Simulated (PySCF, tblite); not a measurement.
# C₇H₁₁GeNO: geometry, infrared bands and NMR shifts

Aim: predict the infrared bands and NMR shifts of C₇H₁₁GeNO (`N#[C][GeH2][C@@H]1CC[C@@]12C[C@@H]2O`).

Programs: tblite 0.8.0 and PySCF 2.14.0, with density-fitted response routines of our own. Each step states its level of theory. These are calculated values for one molecule in the gas phase, unless marked as measured. Atoms are numbered from 0 throughout.

### Step 1. Starting geometry

21 atoms, charge 0, multiplicity 1; geometry from: force field or distance geometry start.

Bonds of the start (Å): N0–C1 1.14, C1–Ge2 1.91, Ge2–C3 1.96, C3–C4 1.53, C4–C5 1.55, C5–C6 1.50, C6–C7 1.53, C7–C8 1.52, C8–O9 1.41, C6–C3 1.50, C8–C6 1.51, Ge2–H10 1.54, Ge2–H11 1.54, C3–H12 1.12, C4–H13 1.12, C4–H14 1.10, C5–H15 1.11, C5–H16 1.11, C7–H17 1.11, C7–H18 1.12, C8–H19 1.12, O9–H20 1.00.

### Step 2. Optimising the geometry with GFN2-xTB

What the job is given:

```
{"job": {"kind": "relax", "xc": "GFN2-xTB", "basis": "xTB"}, "charge": 0, "multiplicity": 1}
N      1.259200     3.180200    -1.068800
C      1.609300     2.196100    -0.604900
Ge     2.214800     0.562600     0.182000
C      0.847400    -0.813200    -0.069400
C      0.405900    -0.990200    -1.526100
C     -1.010000    -0.447900    -1.225100
C     -0.538800    -0.301800     0.196600
C     -1.344500    -1.049200     1.258200
C     -1.114500     0.450100     1.374100
O     -2.248500     1.210200     1.040200
H      2.443500     0.780000     1.692600
H      3.520500     0.113900    -0.498300
H      1.083700    -1.785700     0.443600
H      0.963400    -0.340100    -2.250600
H      0.382200    -2.047600    -1.841200
H     -1.802200    -1.209000    -1.361800
H     -1.197900     0.540800    -1.695700
H     -0.772500    -1.636400     2.005600
H     -2.395600    -1.316800     0.987600
H     -0.420700     0.811500     2.170700
H     -1.893500     2.109500     0.790200
```

Command:

```console
OMP_NUM_THREADS=1 python probes_run.py task.json out
```

This one command runs all jobs of the session in turn.

What it wrote:

```text
step      E/eV     max force
  0    -799.69189    2.689
  1    -799.94201    1.291
  2    -800.05845    2.500
  3    -800.04178    3.642
  4    -800.13302    0.703
  5    -800.15512    0.518
  6    -800.19322    1.022
  7    -800.21512    0.602
  8    -800.22870    0.271
  9    -800.23907    0.355
 10    -800.24669    0.372
 11    -800.25297    0.261
 12    -800.25950    0.272
 13    -800.26571    0.244
 14    -800.27007    0.213
 15    -800.27268    0.111
 16    -800.27469    0.131
 17    -800.27649    0.168
 18    -800.27784    0.139
 19    -800.27888    0.083
 20    -800.28003    0.120
 21    -800.28159    0.172
 22    -800.28337    0.190
 23    -800.28494    0.114
 24    -800.28621    0.074
 25    -800.28746    0.118
 26    -800.28880    0.145
 27    -800.29005    0.110
 28    -800.29105    0.069
 29    -800.29193    0.089
 30    -800.29283    0.137
 31    -800.29376    0.118
 32    -800.29463    0.073
 33    -800.29547    0.072
 34    -800.29634    0.109
 35    -800.29726    0.116
 36    -800.29815    0.067
 37    -800.29896    0.063
 38    -800.29972    0.083
 39    -800.30040    0.083
 40    -800.30105    0.056
 41    -800.30175    0.058
 42    -800.30249    0.099
 43    -800.30322    0.144
 44    -800.30389    0.106
 45    -800.30449    0.045
 46    -800.30484    0.080
 47    -800.30571    0.116
 48    -800.30639    0.089
 49    -800.30702    0.051
 50    -800.30751    0.044
 51    -800.30798    0.066
 52    -800.30839    0.066
 53    -800.30874    0.038
 54    -800.30907    0.043
 55    -800.30950    0.060
 56    -800.31014    0.094
 57    -800.31100    0.089
 58    -800.31190    0.069
 59    -800.31276    0.079
 60    -800.31361    0.066
 61    -800.31430    0.221
 62    -800.31509    0.067
 63    -800.31604    0.072
 64    -800.31733    0.067
 65    -800.31795    0.068
 66    -800.31865    0.062
 67    -800.31908    0.060
 68    -800.31953    0.044
 69    -800.31995    0.083
 70    -800.32037    0.047
 71    -800.32080    0.055
 72    -800.32125    0.049
 73    -800.32164    0.048
 74    -800.32199    0.051
 75    -800.32233    0.057
 76    -800.32269    0.066
 77    -800.32316    0.060
 78    -800.32373    0.059
 79    -800.32426    0.061
 80    -800.32468    0.050
 81    -800.32505    0.062
 82    -800.32550    0.064
 83    -800.32603    0.060
 84    -800.32653    0.062
 85    -800.32697    0.055
 86    -800.32738    0.050
 87    -800.32786    0.064
 88    -800.32836    0.056
 89    -800.32883    0.037
 90    -800.32902    0.038
 91    -800.32925    0.032
 92    -800.32949    0.030
 93    -800.32969    0.027
 94    -800.32980    0.023
 95    -800.32988    0.019
 96    -800.32995    0.015
 97    -800.33002    0.019
 98    -800.33008    0.024
 99    -800.33013    0.022
100    -800.33019    0.022
101    -800.33026    0.019
102    -800.33033    0.022
103    -800.33040    0.024
104    -800.33047    0.032
105    -800.33053    0.035
106    -800.33058    0.027
107    -800.33065    0.021
108    -800.33072    0.019
109    -800.33078    0.024
110    -800.33084    0.027
111    -800.33089    0.018
112    -800.33095    0.016
113    -800.33100    0.016
114    -800.33104    0.017
115    -800.33106    0.012
116    -800.33108    0.010
117    -800.33110    0.018
118    -800.33112    0.020
119    -800.33115    0.020
120    -800.33117    0.012
121    -800.33118    0.009
```

Step by step: (not every step is listed) (the energy doesn't fall at every step)

```csv
step,energy from step 0 (eV),largest force (eV/Å)
0,0.0000,2.6890
1,-0.2501,1.2907
2,-0.3666,2.4998
3,-0.3499,3.6421
4,-0.4411,0.7026
5,-0.4632,0.5184
6,-0.5013,1.0220
7,-0.5232,0.6016
8,-0.5368,0.2713
18,-0.5860,0.1389
28,-0.5992,0.0688
38,-0.6078,0.0832
48,-0.6145,0.0890
58,-0.6200,0.0688
68,-0.6276,0.0442
78,-0.6318,0.0591
88,-0.6365,0.0558
98,-0.6382,0.0239
108,-0.6388,0.0191
116,-0.6392,0.0100
117,-0.6392,0.0177
118,-0.6392,0.0200
119,-0.6393,0.0200
120,-0.6393,0.0115
121,-0.6393,0.0086
```

Close pairs (by a distance rule), those that changed most:

```
   bond  before (Å)  after (Å)  change (Å)
Ge2–H10       1.543      1.504      -0.039
 C7–H18       1.118      1.079      -0.039
Ge2–H11       1.539      1.504      -0.036
 C3–H12       1.125      1.092      -0.033
 O9–H20       0.999      0.967      -0.031
  C6–C7       1.528      1.497      -0.031
 C4–H13       1.122      1.091      -0.031
 C7–H17       1.109      1.080      -0.029
```

The final coordinates are the input of the step that follows.

### Step 3. Infrared spectrum with GFN2-xTB

What the job is given:

```
{"job": {"kind": "ir", "xc": "GFN2-xTB", "basis": "xTB"}, "charge": 0, "multiplicity": 1}
N      0.638046     3.022336    -0.443452
C      1.278615     2.108273    -0.184225
Ge     2.196901     0.481716     0.250811
C      0.854195    -0.935056    -0.107954
C      0.447170    -1.047392    -1.593085
C     -0.963281    -0.541119    -1.252631
C     -0.569669    -0.503694     0.211778
C     -1.420558    -0.913048     1.372921
C     -0.998424     0.519620     1.225862
O     -1.959274     1.463760     0.908480
H      2.657104     0.641546     1.673756
H      3.398496     0.444547    -0.652203
H      1.146793    -1.882945     0.348347
H      1.001213    -0.400883    -2.275274
H      0.471033    -2.064206    -1.979938
H     -1.769368    -1.233652    -1.489322
H     -1.203135     0.437987    -1.668261
H     -0.981420    -1.494259     2.170041
H     -2.456435    -1.137231     1.168878
H     -0.228794     0.877009     1.918793
H     -1.548126     2.173634     0.396207
```

What it wrote:

```text
mode    cm-1     km/mol
  1      44.9      2.22
  2      53.9      0.67
  3      70.5      2.02
  4     114.7      3.84
  5     178.1      0.49
  6     181.8      1.64
  7     231.2      6.00
  8     257.8      5.25
  9     314.0      5.61
 10     355.4     23.10
 11     377.6    133.57
 12     410.8      9.66
 13     434.9     42.47
 14     474.6     21.34
 15     485.2      8.56
 16     570.7     15.78
 17     597.1     17.70
 18     625.7      6.98
 19     665.2    236.09
 20     794.6     15.52
 21     813.0    195.75
 22     847.3     15.95
 23     866.8      2.94
 24     910.2      0.59
 25     932.6      1.71
 26     992.6     10.50
 27    1002.7      3.22
 28    1030.5      2.21
 29    1043.5      2.20
 30    1060.9      4.13
 31    1093.7      8.43
 32    1095.7      4.57
 33    1157.7      1.52
 34    1180.7      9.04
 35    1195.0      3.41
 36    1206.5     35.51
 37    1213.9     38.46
 38    1240.8     44.97
 39    1244.2    121.03
 40    1257.7     10.45
 41    1319.0      9.08
 42    1395.9      0.60
 43    1463.8      1.18
 44    1477.0      5.18
 45    1484.7     10.05
 46    1946.5    256.71
 47    2009.7    450.66
 48    2332.3     37.83
 49    2871.4     87.11
 50    2930.7     41.55
 51    2962.3     20.22
 52    2985.2     30.85
 53    3001.9     26.41
 54    3011.3     59.89
 55    3079.2     24.10
 56    3104.6     15.27
 57    3472.4     17.93
```

The strongest bands and the atoms that carry them (share of the mass-weighted mode):

```csv
cm⁻¹,km/mol,atoms
378,133.6,H20 62 %
665,236.1,"H11 42 %, H10 34 %"
813,195.8,"H10 48 %, H11 46 %"
1244,121.0,"H20 32 %, C5 14 %, H16 13 %, H15 12 %"
1946,256.7,"H10 56 %, H11 43 %"
2010,450.7,"H11 56 %, H10 43 %"
2871,87.1,H19 93 %
3011,59.9,"H14 71 %, H15 21 %"
```

### Step 4. Nuclear shieldings: PBE0/pcSseg-1

Same as in step 3 but for these lines:

```diff
@@ -1,2 +1,2 @@
-{"job": {"kind": "ir", "xc": "GFN2-xTB", "basis": "xTB"}, "charge": 0, "multiplicity": 1}
+{"job": {"kind": "nmr", "xc": "PBE0", "basis": "pcSseg-1"}, "charge": 0, "multiplicity": 1}
 N      0.638046     3.022336    -0.443452
```

Level: GIAO PBE0/pcSseg-1 NMR shielding, non-relativistic, gas phase.

What it wrote:

```text
coarse grid: 81168 points
cycle   1  E = -2479.1176221114  dE =  8.907e-01  |g| = 1.112e+00  |ddm| = 4.424e+00
cycle   2  E = -2478.9232183242  dE =  1.944e-01  |g| = 1.460e+00  |ddm| = 1.882e+00
cycle   3  E = -2479.2375109605  dE = -3.143e-01  |g| = 3.835e-01  |ddm| = 1.332e+00
cycle   4  E = -2479.2661163591  dE = -2.861e-02  |g| = 1.189e-01  |ddm| = 2.674e-01
cycle   5  E = -2479.2687250158  dE = -2.609e-03  |g| = 2.910e-02  |ddm| = 8.689e-02
cycle   6  E = -2479.2688625835  dE = -1.376e-04  |g| = 5.780e-03  |ddm| = 2.588e-02
cycle   7  E = -2479.2688676430  dE = -5.059e-06  |g| = 1.246e-03  |ddm| = 5.999e-03
final grid: 172792 points
cycle   8  E = -2479.2689201043  dE =  3.626e-08  |g| = 1.530e-03  |ddm| = 4.861e-03
cycle   9  E = -2479.2689195706  dE =  5.337e-07  |g| = 2.191e-03  |ddm| = 3.855e-03
cycle  10  E = -2479.2689206273  dE = -1.057e-06  |g| = 1.785e-04  |ddm| = 2.260e-03
cycle  11  E = -2479.2689206345  dE = -7.172e-09  |g| = 3.145e-05  |ddm| = 2.466e-04
cycle  12  E = -2479.2689206347  dE = -2.087e-10  |g| = 5.792e-06  |ddm| = 3.152e-05
converged SCF energy = -2479.2689206347

GIAO shielding tensors (ppm)
atom      isotropic    diamagn.    paramagn.     s11        s22        s33       span
  0 N      -87.463     339.178    -426.642   -291.490   -278.576    307.676    599.166
  1 C       59.134     266.090    -206.956    -59.262    -49.987    286.650    345.912
  2 Ge    1523.548    2755.716   -1232.168   1444.745   1495.390   1630.508    185.763
  3 C      153.999     251.259     -97.260    136.331    150.208    175.457     39.125
  4 C      165.493     253.468     -87.975    155.593    158.408    182.478     26.885
  5 C      161.186     246.519     -85.333    140.304    164.633    178.621     38.317
  6 C      160.778     254.968     -94.190    125.568    145.065    211.701     86.133
  7 C      161.795     254.746     -92.951    138.000    159.918    187.466     49.466
  8 C      125.598     249.255    -123.657     88.642    110.946    177.207     88.564
  9 O      293.693     388.531     -94.838    257.362    293.933    329.784     72.422
 10 H       27.357      28.771      -1.414     21.111     21.700     39.261     18.150
 11 H       27.587      28.051      -0.465     21.011     21.934     39.815     18.804
 12 H       29.266      33.088      -3.821     25.276     27.807     34.716      9.439
 13 H       29.481      31.890      -2.409     25.227     28.469     34.747      9.519
 14 H       29.008      30.899      -1.890     25.173     25.795     36.056     10.883
 15 H       29.521      31.154      -1.633     25.067     26.713     36.784     11.717
 16 H       28.959      32.473      -3.514     26.363     27.204     33.309      6.945
 17 H       30.843      32.665      -1.822     25.689     27.965     38.874     13.185
 18 H       30.899      32.236      -1.338     25.906     27.768     39.023     13.117
 19 H       28.506      33.303      -4.798     24.767     27.786     32.965      8.197
 20 H       29.273      35.005      -5.733     19.411     27.498     40.911     21.500
```

Run time: 2.5 min. Hardware: 1 thread of Arm Neoverse N1, shared host; peak memory 1.1 GiB.

The references, computed at this level on geometries of the same kind, shield at (ppm): 1H TMS 31.72, 13C TMS 186.9, 15N NH3 267.7, 17O H2O 336.1, 73Ge GeMe4 1331. Their shielding less the atom's gives the shift. The references are single molecules in the gas phase, so shifts against H2O, NH3, PH3, H3PO4 or CFCl3 are not on the usual liquid scales and can be off by tens of ppm.

```
atoms                               environment  σ (ppm)  δ (ppm)
   C1                            nitrile carbon     59.1    127.8
   C8                three-membered-ring carbon    125.6     61.3
   C3                       sp3 CH bonded to Ge    154.0     32.9
   C6                three-membered-ring carbon    160.8     26.1
   C5                         sp3 CH2 in a ring    161.2     25.7
   C7                three-membered-ring carbon    161.8     25.1
   C4                         sp3 CH2 in a ring    165.5     21.4
  H10     hydrogen on a germanium bonded to 2 C    27.36     4.36
  H11     hydrogen on a germanium bonded to 2 C    27.59     4.13
  H19  hydrogen on a three-membered-ring carbon    28.51     3.21
  H16          hydrogen on an sp3 CH2 in a ring    28.96     2.76
  H14          hydrogen on an sp3 CH2 in a ring    29.01     2.71
  H12        hydrogen on an sp3 CH bonded to Ge    29.27     2.45
  H20             hydrogen on an alcohol oxygen    29.27     2.44
  H13          hydrogen on an sp3 CH2 in a ring    29.48     2.24
  H15          hydrogen on an sp3 CH2 in a ring    29.52     2.20
  H17  hydrogen on a three-membered-ring carbon    30.84     0.87
  H18  hydrogen on a three-membered-ring carbon    30.90     0.82
   N0                          nitrile nitrogen    -87.5    355.2
  Ge2              germanium bonded to 2 C, 2 H     1524     -193
   O9                            alcohol oxygen    293.7     42.4
```

The run also stored atomic charges by several schemes (e):

| atoms | Mulliken | IAO | Hirshfeld | ESP fit |
| --- | --- | --- | --- | --- |
| N0 | -0.27 | -0.23 | -0.20 | -0.43 |
| C1 | -0.16 | -0.12 | -0.02 | 0.22 |
| Ge2 | 0.52 | 0.61 | 0.38 | 0.18 |
| C3 | -0.45 | -0.34 | -0.09 | -0.04 |
| C4 | -0.15 | -0.25 | -0.07 | -0.25 |
| C5 | -0.06 | -0.26 | -0.07 | -0.05 |
| C6 | -0.38 | -0.01 | -0.01 | 0.12 |
| C7 | -0.07 | -0.30 | -0.10 | -0.49 |
| C8 | 0.13 | 0.07 | 0.02 | 0.36 |
| O9 | -0.43 | -0.53 | -0.22 | -0.63 |

Mayer bond orders: N0–C1 2.92, C1–Ge2 0.75, Ge2–C3 0.91, C3–C4 0.99, C4–C5 1.06, C5–C6 1.00, C6–C7 0.92, C7–C8 0.97, C8–O9 1.01, C6–C3 0.89, C8–C6 0.87.

Ring of atoms C3, C4, C5, C6: NICS(0) 0.7, NICS(1) 1.0, NICS(1)zz 3.7 ppm (means of both faces).

Ring of atoms C6, C7, C8: NICS(0) -40.7, NICS(1) -8.7, NICS(1)zz -17.5 ppm (means of both faces).

In rings of three or four atoms NICS is ruled by the nearby σ bonds, so it says little on aromaticity.

The fields below are evaluated on a grid from the run's orbitals.

Frontier orbitals at PBE0/pcSseg-1, with the share of their density that lies nearest to each atom:

| orbital | energy (eV) | lies on |
| --- | --- | --- |
| HOMO | -7.14 | O9 25 %; C6 22 %; C8 15 % |
| LUMO | -0.27 | C1 29 %; N0 25 %; Ge2 10 % |

ELF in a plane through or near 5 of the atoms.

Values, 10 rows by 14 columns:
```
0.00 0.00 0.00 0.00 0.00 0.00 0.00 0.00 0.00 0.00 0.00 0.00 0.00 0.00
0.00 0.00 0.00 0.00 0.00 0.00 0.00 0.00 0.00 0.00 0.00 0.00 0.00 0.00
0.00 0.00 0.00 0.01 0.25 0.37 0.27 0.00 0.10 0.41 0.15 0.00 0.00 0.00
0.00 0.00 0.00 0.11 0.68 0.43 0.58 0.03 0.75 0.66 0.74 0.00 0.00 0.00
0.00 0.00 0.02 0.04 0.69 0.75 0.23 0.06 0.15 0.71 0.28 0.00 0.00 0.00
0.00 0.00 0.22 0.32 0.04 0.02 0.01 0.31 0.41 0.02 0.00 0.00 0.00 0.00
0.00 0.00 0.00 0.01 0.43 0.98 0.63 0.64 0.58 0.89 0.04 0.00 0.00 0.00
0.00 0.00 0.00 0.00 0.32 0.60 0.60 0.22 0.77 0.99 0.11 0.00 0.00 0.00
0.00 0.00 0.00 0.00 0.00 0.05 0.57 0.08 0.00 0.00 0.00 0.00 0.00 0.00
0.00 0.00 0.00 0.00 0.00 0.00 0.00 0.00 0.00 0.00 0.00 0.00 0.00 0.00
```
The map spans 12.1 Å across and 10.9 Å up, centred on the molecule. Atoms in the plane (x, y in Å): C1 (-1.7, 1.5), C5 (0.7, -1.2), O9 (1.8, 1.7), H13 (-1.5, -1.7), H15 (1.5, -1.9).

log10 of the density (e/Å³) in the same plane.

Ten even steps from ' ' (-4.0) to '@' (1.2):
```
                                                        
                                                        
                ..........                              
              ::----------::....::::::::..              
          ..::--==++++++====----==++++==--..            
          ::--==++**##**++====++**####**++--..          
        ..::==++##%%%%##**++++**##@@@@##**==::          
      ..::--==**##%%@@##**++++**##%%@@##**==::          
      ..::--==++**####**++++++++********++--..          
    ..::--====++++++++++==++++**++++++==--::..          
    ..::----==============++**##**++====--::..          
      ..::------==++++******##%%##**++==--::..          
        ..::::--++**########%%@@%%##**++--..            
          ....--++**##%%##########%%**++--..            
            ..::==++****##****++****++==--..            
              ..::--==++**++++======--::..              
                ..::--======--::::::....                
                  ....::::::....                        
                                                        
                                                        
```
The map spans 12.1 Å across and 10.9 Å up, centred on the molecule. Atoms in the plane (x, y in Å): C1 (-1.7, 1.5), C5 (0.7, -1.2), O9 (1.8, 1.7), H13 (-1.5, -1.7), H15 (1.5, -1.9).

On the surface of density 0.002 e/bohr³ the electrostatic potential runs from -1.59 V near O9 to 1.38 V near H10.

### Step 5. Results

| quantity | value |
| --- | --- |
| strongest single infrared mode (GFN2-xTB) | 2010 cm⁻¹, 451 km/mol |
| zero-point energy (GFN2-xTB) | 99.3 kcal/mol |
| 13C shifts against TMS (PBE0/pcSseg-1) | 127.8, 61.3, 32.9, 26.1, 25.7, 25.1, 21.4 ppm |
| 1H shifts against TMS (PBE0/pcSseg-1) | 4.36, 4.13, 3.21, 2.76, 2.71, 2.45, 2.44, 2.24, 2.20, 0.87, 0.82 ppm |
| 15N shifts against NH3 (PBE0/pcSseg-1) | 355.2 ppm |
| 73Ge shifts against GeMe4 (PBE0/pcSseg-1) | -193 ppm |
| 17O shifts against H2O (PBE0/pcSseg-1) | 42.4 ppm |
| surface potential, least and greatest | -1.59 V and 1.38 V |

Relaxing lowered the energy by 0.639 eV in 121 steps; the close pair that moved most is Ge2–H10, from 1.543 to 1.504 Å. No mode is imaginary among the 57: a minimum at this level. The strongest single mode, at 2010 cm⁻¹, moves mainly H11 and H10. Unscaled tight-binding wavenumbers are off by several per cent, some by more. Its intensities can rank the bands wrongly. At PBE0/pcSseg-1: Shielding is most anisotropic at N0 (span 599 ppm, paramagnetic term -427 ppm). Spin-orbit coupling is left out, which matters for shieldings and couplings at and beside the heavy atoms.
